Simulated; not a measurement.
**CO2 (CO2-III): the structure under pressure**

The task, for CO2 (CO2-III): follow the structure under pressure.

Computed with an electronic-structure code (DFT PBEsol, scalar-relativistic, plane waves, PAW, unless a step's input says otherwise).

### 1 The system as given

The structure is orthorhombic, space group Cmce (No. 64). The conventional cell has a = 4.330 Å, b = 4.660 Å, c = 5.960 Å, α = 90.00°, β = 90.00°, γ = 90.00°. Around C (site symmetry 2/m) lie 2 O at 1.21 Å. Around O (site symmetry m) lie 1 C at 1.21 Å.

Structure file:

```xyz
6
Lattice="2.1650 -2.3300 0.0000 2.1650 2.3300 0.0000 0.0000 0.0000 5.9600" Properties=species:S:1:pos:R:3 pbc="T T T"
C     0.0000    0.0000    0.0000
C     2.1650    0.0000    2.9800
O     2.1650   -1.3281    0.6854
O     2.1650    1.3281    5.2746
O     2.1650   -1.0019    3.6654
O     2.1650    1.0019    2.2946
```

### 2 Cell and atoms relaxed at 10 GPa

input.yaml reads:

```yaml
crystal:
  lattice:
    - [2.165, -2.33, 0.0]
    - [2.165, 2.33, 0.0]
    - [0.0, 0.0, 5.96]
  atoms:
    - { symbol: C, position: [0.0, 0.0, 0.0] }
    - { symbol: C, position: [0.5, 0.5, 0.5] }
    - { symbol: O, position: [0.785, 0.215, 0.115] }
    - { symbol: O, position: [0.215, 0.785, 0.885] }
    - { symbol: O, position: [0.715, 0.285, 0.615] }
    - { symbol: O, position: [0.285, 0.715, 0.385] }
scf:
  occupations: { method: fixed }
output:
  forces: true
  stress: true
  eigenvalues: true
  write_density: true
  write_potential: true
  elf: true
  volumetric_format: npy
hamiltonian:
  xc: pbesol
basis:
  ecutwfc: 600
kpoints:
  mp_grid: { grid: [6, 6, 5] }
relax:
  f_tol: 0.003
  max_steps: 60
  cell: { stress_tol: 0.03, p_target: 10 }
```

The run is started by

```console
$ dft run input.yaml --threads 3 --pin off --max-ram 8192MiB --backend cpu --events-out ev --progress --plain --runs-dir out
```

Standard output:

```text
Warning: RAYON_NUM_THREADS=3 ignored (pool sized by the plan → 3); use --threads N
Engine: dft, x86_64-unknown-linux-gnu
Pseudopotentials: kind: paw
Pseudopotential: C, paw, valence charge 4, recommended cutoff 420 eV (normal), C.paw
Pseudopotential: O, paw, valence charge 6, recommended cutoff 420 eV (normal), O.paw
Functional definition: PBEsol
  exchange = pbesol_x
  correlation = pbesol_c
Crystal: 6 atoms, lattice volume = 60.130 Å³
Basis set: ecut = 600 eV, 2011 PW (Γ), exchange–correlation on 54×54×96 points (8 copies of the dense FFT grid, shifted against one another)
Bands: 22, of which v1, the nominal top of the filled ones, is band 16 counted from 1 (15 counted from 0)
Symmetry: 8 space group operations
Space group: Cmce (ITA 64), of the structure as read, at distance tolerance 3.9e-5 Å
k-points: 39 of 180
Non-local potential: C, projectors of the file, l = 0: 2, l = 1: 2, l = 2: 1
Non-local potential: O, projectors of the file, l = 0: 2, l = 1: 2, l = 2: 1
PAW form: soft (Blöchl's): semilocal exchange-correlation on the pseudo side does not see the compensation charge
PAW frozen core: C, regenerated for the run's functional, and the local potential with it (the file was generated under x = pbe(κ = 0.804, μ = 0.2195149727645171), c = pbe(β = 0.06672455060314922))
PAW frozen core: O, regenerated for the run's functional, and the local potential with it (the file was generated under x = pbe(κ = 0.804, μ = 0.2195149727645171), c = pbe(β = 0.06672455060314922))
PAW one-centre angular grid: C, 110 points (default); XC on 64 Gauss nodes
PAW one-centre angular grid: O, 110 points (default); XC on 64 Gauss nodes
Initial density: superposition of atomic densities (neutral atoms: chi_scale 0, normalization atom), corrected by the library's trained network
Initial wavefunctions: pseudopotential atomic-orbital guess
Functional: x = pbesol(κ = 0.804, μ = 0.12345679012345678), c = pbesol(β = 0.046)
SCF iter   1: F=—  HF=-2733.221291 eV  |F-HF|=—  |Δ(HF+E_count)|=         —  Δρ=1.39e-2  dr2=7.68e-2  ethr=1.77e-3  ⟨swp⟩=4.0  Hψ=3528  notcnv=0  defer=99
preconditioner: auto → none  [insulator: Δε(μ)=4.503 eV  Ē_g=15.377 eV  n_scr=16 (ndim 8)  ℏωp=27.1 eV  f_vac=0.000  ε∞_Penn≈4.1]
SCF iter   2: F=—  HF=-2733.213509 eV  |F-HF|=—  |Δ(HF+E_count)|=   7.78e-3  Δρ=8.45e-3  dr2=3.70e-2  ethr=2.40e-4  ⟨swp⟩=2.0  Hψ=1806  notcnv=0  defer=144
SCF iter   3: F=—  HF=-2733.204738 eV  |F-HF|=—  |Δ(HF+E_count)|=   8.77e-3  Δρ=2.15e-3  dr2=8.82e-4  ethr=1.15e-4  ⟨swp⟩=2.0  Hψ=1348  notcnv=0  defer=153
SCF iter   4: F=—  HF=-2733.205353 eV  |F-HF|=—  |Δ(HF+E_count)|=   6.14e-4  Δρ=4.26e-4  dr2=4.14e-5  ethr=2.76e-6  ⟨swp⟩=2.3  Hψ=1489  notcnv=0  defer=156
SCF iter   5: F=—  HF=-2733.205314 eV  |F-HF|=—  |Δ(HF+E_count)|=   3.87e-5  Δρ=7.51e-5  dr2=8.37e-7  ethr=1.29e-7  ⟨swp⟩=2.9  Hψ=1534  notcnv=0  defer=59
SCF iter   6: F=-2733.205314 eV  HF=-2733.205314 eV  |F-HF|=1.49e-9  |Δ(HF+E_count)|=   6.88e-7  Δρ=5.22e-6  dr2=8.22e-9  ethr=3.13e-10  ⟨swp⟩=14.3  Hψ=6769  notcnv=0
SCF 1 converged in 6 iterations: F = -2733.205314 eV  dr2 = 8.22e-9
relax step   1: F+E_penalty+E_count = -2733.20531448 eV  Δ(F+E_penalty+E_count) = +0.000e0 eV  max|allowed force component| = 3.993e0 eV/Å  Δτ_max = 0.0000 Å  P = -7.993 GPa  Ω = 60.130 Å³  (6 SCF iters, dr2 threshold 1.00e-7 eV, accepted)
Crystal: 6 atoms, lattice volume = 61.258 Å³
Basis set: ecut = 600 eV, 2049 PW (Γ), exchange–correlation on 54×54×96 points (8 copies of the dense FFT grid, shifted against one another)
Initial density: handed on by an earlier stage of this run
Initial wavefunctions: those handed on with the density
iter 1 solved again at ethr=3.66e-4 eV; its pass at ethr=3.10e-3 eV (dr2=1.17e-1 eV) is discarded
SCF iter   1: F=—  HF=-2733.936786 eV  |F-HF|=—  |Δ(HF+E_count)|=         —  Δρ=2.01e-2  dr2=1.19e-1  ethr=3.66e-4  ⟨swp⟩=1.2  Hψ=4610  notcnv=0  defer=72
preconditioner: auto → none  [insulator: Δε(μ)=5.806 eV  Ē_g=16.262 eV  n_scr=16 (ndim 8)  ℏωp=26.8 eV  f_vac=0.001  ε∞_Penn≈3.7]
SCF iter   2: F=—  HF=-2733.898277 eV  |F-HF|=—  |Δ(HF+E_count)|=   3.85e-2  Δρ=7.70e-3  dr2=1.21e-2  ethr=3.66e-4  ⟨swp⟩=2.3  Hψ=1452  notcnv=0  defer=149
SCF iter   3: F=—  HF=-2733.897924 eV  |F-HF|=—  |Δ(HF+E_count)|=   3.53e-4  Δρ=3.39e-3  dr2=4.12e-3  ethr=3.79e-5  ⟨swp⟩=2.1  Hψ=1494  notcnv=0  defer=155
SCF iter   4: F=—  HF=-2733.897176 eV  |F-HF|=—  |Δ(HF+E_count)|=   7.47e-4  Δρ=1.24e-3  dr2=3.44e-4  ethr=1.29e-5  ⟨swp⟩=2.0  Hψ=1483  notcnv=0  defer=155
SCF iter   5: F=—  HF=-2733.897215 eV  |F-HF|=—  |Δ(HF+E_count)|=   3.83e-5  Δρ=2.21e-4  dr2=7.58e-6  ethr=1.08e-6  ⟨swp⟩=2.8  Hψ=1461  notcnv=0  defer=64
SCF iter   6: F=-2733.897219 eV  HF=-2733.897219 eV  |F-HF|=1.35e-7  |Δ(HF+E_count)|=   4.76e-6  Δρ=3.30e-5  dr2=1.82e-7  ethr=1.87e-9  ⟨swp⟩=12.5  Hψ=7117  notcnv=0
SCF 2 converged in 6 iterations: F = -2733.897219 eV  dr2 = 1.82e-7
relax step   2: F+E_penalty+E_count = -2733.89721943 eV  Δ(F+E_penalty+E_count) = -6.919e-1 eV  max|allowed force component| = 9.132e-1 eV/Å  Δτ_max = 0.0678 Å  P = +4.556 GPa  Ω = 61.258 Å³  energy of the carried Pulay correction = -2.693e-4 eV  (6 SCF iters, dr2 threshold 6.00e-7 eV, accepted)
Crystal: 6 atoms, lattice volume = 60.321 Å³
Basis set: ecut = 600 eV, 2031 PW (Γ), exchange–correlation on 54×54×96 points (8 copies of the dense FFT grid, shifted against one another)
iter 1 solved again at ethr=6.97e-5 eV; its pass at ethr=3.10e-3 eV (dr2=2.23e-2 eV) is discarded
SCF iter   1: F=—  HF=-2733.895825 eV  |F-HF|=—  |Δ(HF+E_count)|=         —  Δρ=8.33e-3  dr2=2.23e-2  ethr=6.97e-5  ⟨swp⟩=1.6  Hψ=4456  notcnv=0  defer=140
preconditioner: auto → none  [insulator: Δε(μ)=6.017 eV  Ē_g=16.570 eV  n_scr=16 (ndim 8)  ℏωp=27.0 eV  f_vac=0.000  ε∞_Penn≈3.7]
SCF iter   2: F=—  HF=-2733.887973 eV  |F-HF|=—  |Δ(HF+E_count)|=   7.85e-3  Δρ=3.37e-3  dr2=2.36e-3  ethr=6.97e-5  ⟨swp⟩=2.0  Hψ=1484  notcnv=0  defer=154
SCF iter   3: F=—  HF=-2733.887529 eV  |F-HF|=—  |Δ(HF+E_count)|=   4.44e-4  Δρ=1.44e-3  dr2=6.87e-4  ethr=7.39e-6  ⟨swp⟩=2.0  Hψ=1499  notcnv=0  defer=155
SCF iter   4: F=—  HF=-2733.887385 eV  |F-HF|=—  |Δ(HF+E_count)|=   1.44e-4  Δρ=4.83e-4  dr2=3.88e-5  ethr=2.15e-6  ⟨swp⟩=2.0  Hψ=1482  notcnv=0  defer=153
SCF iter   5: F=—  HF=-2733.887365 eV  |F-HF|=—  |Δ(HF+E_count)|=   2.05e-5  Δρ=5.49e-5  dr2=4.08e-7  ethr=1.87e-9  ⟨swp⟩=12.9  Hψ=7571  notcnv=0
SCF iter   6: F=-2733.887365 eV  HF=-2733.887365 eV  |F-HF|=1.36e-8  |Δ(HF+E_count)|=   5.05e-7  Δρ=9.14e-6  dr2=1.92e-8  ethr=1.28e-9  ⟨swp⟩=8.0  Hψ=6111  notcnv=0
SCF 3 converged in 6 iterations: F = -2733.887365 eV  dr2 = 1.92e-8
relax step   3: F+E_penalty+E_count = -2733.88736539 eV  Δ(F+E_penalty+E_count) = +9.854e-3 eV  max|allowed force component| = 1.899e-1 eV/Å  Δτ_max = 0.0246 Å  P = +10.736 GPa  Ω = 60.321 Å³  energy of the carried Pulay correction = -4.630e-5 eV  (6 SCF iters, dr2 threshold 6.00e-7 eV, accepted)
[... from here on, the SCF cycles and remarks between the steps are left out ...]
relax step   4: F+E_penalty+E_count = -2733.88812363 eV  Δ(F+E_penalty+E_count) = -7.582e-4 eV  max|allowed force component| = 1.605e-1 eV/Å  Δτ_max = 0.0178 Å  P = +10.657 GPa  Ω = 60.248 Å³  energy of the carried Pulay correction = -2.862e-5 eV  (5 SCF iters, dr2 threshold 6.00e-7 eV, accepted)
relax step   5: F+E_penalty+E_count = -2733.89061895 eV  Δ(F+E_penalty+E_count) = -2.495e-3 eV  max|allowed force component| = 1.179e-2 eV/Å  Δτ_max = 0.0284 Å  P = +10.024 GPa  Ω = 60.236 Å³  energy of the carried Pulay correction = -2.562e-5 eV  (5 SCF iters, dr2 threshold 6.00e-7 eV, accepted)
relax step   6: F+E_penalty+E_count = -2733.88951191 eV  Δ(F+E_penalty+E_count) = +1.107e-3 eV  max|allowed force component| = 6.436e-3 eV/Å  Δτ_max = 0.0020 Å  P = +9.957 GPa  Ω = 60.217 Å³  energy of the carried Pulay correction = -2.105e-5 eV  (4 SCF iters, dr2 threshold 7.96e-8 eV, accepted)
relax step   7: F+E_penalty+E_count = -2733.89023402 eV  Δ(F+E_penalty+E_count) = -7.221e-4 eV  max|allowed force component| = 5.554e-3 eV/Å  Δτ_max = 0.0005 Å  P = +9.952 GPa  Ω = 60.228 Å³  energy of the carried Pulay correction = -2.374e-5 eV  (5 SCF iters, dr2 threshold 2.77e-8 eV, accepted)
relax step   8: F+E_penalty+E_count = -2733.88781501 eV  Δ(F+E_penalty+E_count) = +2.419e-3 eV  max|allowed force component| = 1.868e-1 eV/Å  Δτ_max = 0.0050 Å  P = +10.923 GPa  Ω = 60.207 Å³  energy of the carried Pulay correction = -1.862e-5 eV  (5 SCF iters, dr2 threshold 2.18e-8 eV, rejected (line search))
relax step   9: F+E_penalty+E_count = -2733.88946991 eV  Δ(F+E_penalty+E_count) = +7.641e-4 eV  max|allowed force component| = 3.024e-3 eV/Å  Δτ_max = 0.0006 Å  P = +9.975 GPa  Ω = 60.215 Å³  energy of the carried Pulay correction = -2.067e-5 eV  (8 SCF iters, accepted)
relax step  10: F+E_penalty+E_count = -2733.88914073 eV  Δ(F+E_penalty+E_count) = +3.292e-4 eV  max|allowed force component| = 1.818e-4 eV/Å  Δτ_max = 0.0009 Å  P = +9.999 GPa  Ω = 60.210 Å³  energy of the carried Pulay correction = -1.933e-5 eV  (5 SCF iters, dr2 threshold 7.43e-9 eV, accepted)
Initial wavefunctions: pseudopotential atomic-orbital guess (no wavefunctions were taken with the density)
iter 1 solved again at ethr=4.81e-8 eV; its pass at ethr=3.10e-3 eV (dr2=1.54e-5 eV) is discarded
SCF iter   1: F=—  HF=-2733.889512 eV  |F-HF|=—  |Δ(HF+E_count)|=         —  Δρ=1.83e-4  dr2=1.30e-6  ethr=4.81e-8  ⟨swp⟩=3.7  Hψ=6022  notcnv=0  defer=143
preconditioner: auto → none  [insulator: Δε(μ)=5.946 eV  Ē_g=16.517 eV  n_scr=16 (ndim 8)  ℏωp=27.1 eV  f_vac=0.000  ε∞_Penn≈3.7]
SCF iter   2: F=—  HF=-2733.889471 eV  |F-HF|=—  |Δ(HF+E_count)|=   4.11e-5  Δρ=9.14e-5  dr2=3.20e-7  ethr=4.06e-9  ⟨swp⟩=2.5  Hψ=1314  notcnv=0  defer=85
SCF iter   3: F=—  HF=-2733.889483 eV  |F-HF|=—  |Δ(HF+E_count)|=   1.23e-5  Δρ=8.23e-6  dr2=3.17e-8  ethr=9.99e-10  ⟨swp⟩=2.0  Hψ=1411  notcnv=0  defer=85
SCF iter   4: F=—  HF=-2733.889483 eV  |F-HF|=—  |Δ(HF+E_count)|=   5.94e-9  Δρ=1.88e-6  dr2=4.72e-10  ethr=9.90e-11  ⟨swp⟩=2.2  Hψ=1398  notcnv=0  defer=85
SCF iter   5: F=-2733.889483 eV  HF=-2733.889483 eV  |F-HF|=1.50e-11  |Δ(HF+E_count)|=   1.05e-9  Δρ=2.73e-7  dr2=9.96e-12  ethr=1.00e-12  ⟨swp⟩=10.5  Hψ=5772  notcnv=0
SCF 11 converged in 5 iterations: F = -2733.889483 eV  dr2 = 9.96e-12
relax step  11: F+E_penalty+E_count = -2733.88948317 eV  Δ(F+E_penalty+E_count) = -3.424e-4 eV  max|allowed force component| = 4.157e-4 eV/Å  Δτ_max = 0.0000 Å  P = +10.001 GPa  Ω = 60.210 Å³  stress off target by 1.14e-2 GPa  SCF on the basis re-selected at this cell (its energy is not comparable with the rows above)  (5 SCF iters)
basis re-selected at this cell: Δ(F+E_penalty+E_count) = -3.424e-4 eV, ΔP = +0.003 GPa vs the last step (what re-selecting the basis moved, of the pressure what is left beyond the Pulay correction that the steps carried, after the strain that the cell walked since its last selection, with what the two solves' SCF thresholds leave and, on support functions, any second-order correction that the steps lacked; it is no measure of the basis error at this ecutwfc). This SCF's stress stands 1.14e-2 GPa from its target on what of the cell is left free (relax.cell.stress_tol is 3.00e-2 GPa) and its largest allowed force component is 4.16e-4 eV/Å (relax.f_tol is 3.00e-3 eV/Å): within both
SCF converged after 5 iterations
Free energy (F): -2733.889483 eV
Harris-Foulkes:  -2733.889483 eV  (|F-HF|=1.50e-11)
Internal energy: -2733.889483 eV  (E = F + TS)
E sigma→0 (E₀):  -2733.889483 eV
Fermi energy:    1.645724 eV
--- Per-component energies (eV) ---
  E_band       = -200.210772
  E_kinetic    = 874.056907
  E_local      = -1898.524364  (includes V_loc(G=0)·N_el)
  E_nonlocal   = 253.222073
  E_hartree    = 606.145770
  E_xc         = -379.270035
  E_vxc        = -482.191923  (∫ρ·V_xc dr)
  E_paw        = -802.233898  (= ΣΔE_a)
  E_vpaw       = -159.067467  (= ΣTr[D̂ρ^β])
  E_aug_tail   = 0.002430  (compensation charges beyond the density's cutoff)
  E_ewald      = -1387.471719
  E_core_change = 0.183353  (= ΣΔE_core)
  E_smearing   = -0.000000  (= −TS)
  E_closure    = -0.000000  (closes the sum)
  Σ components = -2733.889483   (vs F -2733.889483, Δ=0.00e0)
--- Forces (eV/Å), atoms counted from 1 ---
  atom   1  C      0.00000000     0.00000000     0.00000000
  atom   2  C      0.00000000     0.00000000    -0.00000000
  atom   3  O     -0.00000000    -0.00027950    -0.00041573
  atom   4  O      0.00000000     0.00027950     0.00041573
  atom   5  O      0.00000000     0.00027950    -0.00041573
  atom   6  O     -0.00000000    -0.00027950     0.00041573
  max |Σ_I F_I| component: 1.58e-30 eV/Å
--- Stress (GPa, compression-positive) ---
       10.008971       0.000000       0.000000
        0.000000       9.988607       0.000000
        0.000000       0.000000      10.005718
  P = ⅓ Tr σ = 10.0011 GPa (100.011 kbar)
--- Band table (eV; the first three rows and the last of 39) ---
  k-point 0: bands = ["-19.9747", "-19.4676", "-18.4087", "-18.1424", "-4.7923", "-4.0994", "-4.0279", "-2.9140", "-1.8466", "-1.7423", "-1.7135", "-1.6297", "-0.1603", "-0.1436", "0.5189", "0.5901", "7.5913", "8.4954", "8.5753", "8.7484", "10.4651", "11.8662"]
  k-point 1: bands = ["-19.9353", "-19.5301", "-18.3692", "-18.1588", "-4.7780", "-4.2270", "-3.8483", "-2.8525", "-1.8736", "-1.8304", "-1.7932", "-1.6568", "-0.0848", "-0.0717", "0.4824", "0.5191", "7.6973", "8.5235", "8.6299", "8.9942", "10.2594", "11.4457"]
  k-point 2: bands = ["-19.8259", "-19.6739", "-18.2857", "-18.2081", "-4.6806", "-4.4747", "-3.4163", "-2.9641", "-2.0338", "-1.9258", "-1.7846", "-1.7194", "0.1106", "0.1120", "0.3362", "0.3366", "7.9767", "8.3309", "8.9890", "9.6922", "9.7232", "10.5853"]
  k-point 38: bands = ["-19.1394", "-19.0689", "-18.4782", "-18.4678", "-5.1105", "-4.9059", "-4.4978", "-4.2114", "-3.1480", "-3.0851", "-2.6418", "-2.5329", "0.0498", "0.4388", "0.7780", "1.2087", "9.5593", "10.2009", "10.6929", "10.7505", "12.9037", "13.6789"]
--- Relaxed structure (10 steps of the walk, 9 accepted, 1 SCFs on fresh bases) ---
  F+E_penalty+E_count = -2733.88948317 eV   max|allowed force component| = 4.157e-4 eV/Å   (the final SCF, on the basis selected at the relaxed cell)
  cell:  # Å, volume = 60.2097 Å³
    - [2.3403972729034046, -2.149222806348351, 9.492328206832832e-18]
    - [2.3403972729034046, 2.149222806348351, -9.492328206832814e-18]
    - [2.57833528359669e-32, -2.428080519859382e-17, 5.985013098233372]
  atoms:
    - { symbol: C, position: [3.4899211560692205e-19, -3.4899211560692205e-19, 3.4260303548898767e-19] }
    - { symbol: C, position: [0.5, 0.5, 0.5] }
    - { symbol: O, position: [0.783245411054778, 0.2167545889452221, 0.11603261449965271] }
    - { symbol: O, position: [0.2167545889452221, 0.783245411054778, 0.8839673855003474] }
    - { symbol: O, position: [0.716754588945222, 0.2832454110547779, 0.6160326144996527] }
    - { symbol: O, position: [0.2832454110547779, 0.716754588945222, 0.38396738550034726] }
```

Run time: 48 s. Hardware: 3 threads of AMD EPYC 7R43 (Zen 3), shared host; peak memory 0.46 GiB.

Relaxation path:

```csv
step,E - E(step 1) (eV/cell),largest force component (eV/Å),pressure (GPa),volume (Å³)
1,0.0000,3.9929,-7.99,60.13
2,-0.6919,0.9132,4.56,61.26
3,-0.6821,0.1899,10.74,60.32
4,-0.6828,0.1605,10.66,60.25
5,-0.6853,0.0118,10.02,60.24
6,-0.6842,0.0064,9.96,60.22
7,-0.6849,0.0056,9.95,60.23
8,-0.6825,0.1868,10.92,60.21
9,-0.6842,0.0030,9.98,60.22
10,-0.6838,0.0002,10.00,60.21
11,-0.6842,0.0004,10.00,60.21
```

Step 1 is the start. Step 11 repeats the geometry before it on a plane-wave basis chosen anew for that cell, so its energy need not be comparable with the rows above. Step 8 was tried and not accepted.

Lengths and angles in the start's conventional setting:

«Before» is this run's own start.

|  | before | after | change |
| --- | --- | --- | --- |
| a (Å) | 4.330 | 4.681 | +8.1 % |
| b (Å) | 4.660 | 4.298 | -7.8 % |
| c (Å) | 5.960 | 5.985 | +0.4 % |
| volume (Å³/atom) | 10.02 | 10.03 | +0.1 % |
| shortest distance (Å) | 1.214 | 1.162 | -4.3 % |
| space group (0.01 Å) | Cmce | Cmce | same |

Forces and stress were held to the start's 8 operations: a distortion of lower symmetry was not tested.

The maps below are laid out on this run's own conventional cell (a, b, c = 4.681, 4.298, 5.985 Å).

Density in a lattice plane of the grid's cell (edges 4.30 and 5.99 Å, at 0.000 of the third edge), which holds C and O.

Ten even steps from '0' (0.04 e/Å³) to '9' (7.21 e/Å³):
```
211000000000246543
110000000001489853
000000000001379741
000000000000124310
000000000000000000
000124310000000000
001379741000000000
001489853110000000
000246543211000000
000011222222211000
000000011234564200
000000001135898410
000000000014797310
000000000001342100
000000000000000000
001342100000000000
014797310000000000
135898410000000001
234564200000000011
222211000000011222
```
Columns run along the first of these edges and rows up along the second, over one cell in 18 and 20 even steps from the bottom left corner. Atoms in the plane (fractional): C at (0.00, 0.00), C at (0.50, 0.50), O at (0.22, 0.12), O at (0.78, 0.88), O at (0.28, 0.62), O at (0.72, 0.38).

ELF in the same plane.

Values, 12 rows by 8 columns:
```
0.62 0.54 0.29 0.06 0.09 0.85 0.55 0.68
0.57 0.08 0.03 0.03 0.05 0.83 0.78 0.76
0.08 0.29 0.78 0.69 0.08 0.29 0.78 0.69
0.05 0.83 0.78 0.76 0.57 0.08 0.03 0.03
0.09 0.85 0.55 0.68 0.62 0.54 0.29 0.06
0.02 0.60 0.76 0.76 0.00 0.76 0.76 0.60
0.09 0.06 0.29 0.54 0.62 0.68 0.55 0.85
0.05 0.03 0.03 0.08 0.57 0.76 0.78 0.83
0.08 0.69 0.78 0.29 0.08 0.69 0.78 0.29
0.57 0.76 0.78 0.83 0.05 0.03 0.03 0.08
0.62 0.68 0.55 0.85 0.09 0.06 0.29 0.54
0.00 0.76 0.76 0.60 0.02 0.60 0.76 0.76
```
Columns run along the first of these edges and rows up along the second, over one cell in 8 and 12 even steps from the bottom left corner. Atoms in the plane (fractional): C at (0.00, 0.00), C at (0.50, 0.50), O at (0.22, 0.12), O at (0.78, 0.88), O at (0.28, 0.62), O at (0.72, 0.38).

Both are smooth fields of the valence electrons: close to the nuclei they are not physical.

Outside the cores ELF peaks at 0.88 beside O, off the lines to its neighbours, 0.6 Å from O; 0.82 between the atoms, 0.6 Å from C.

(Continued in part 2 of 4.)
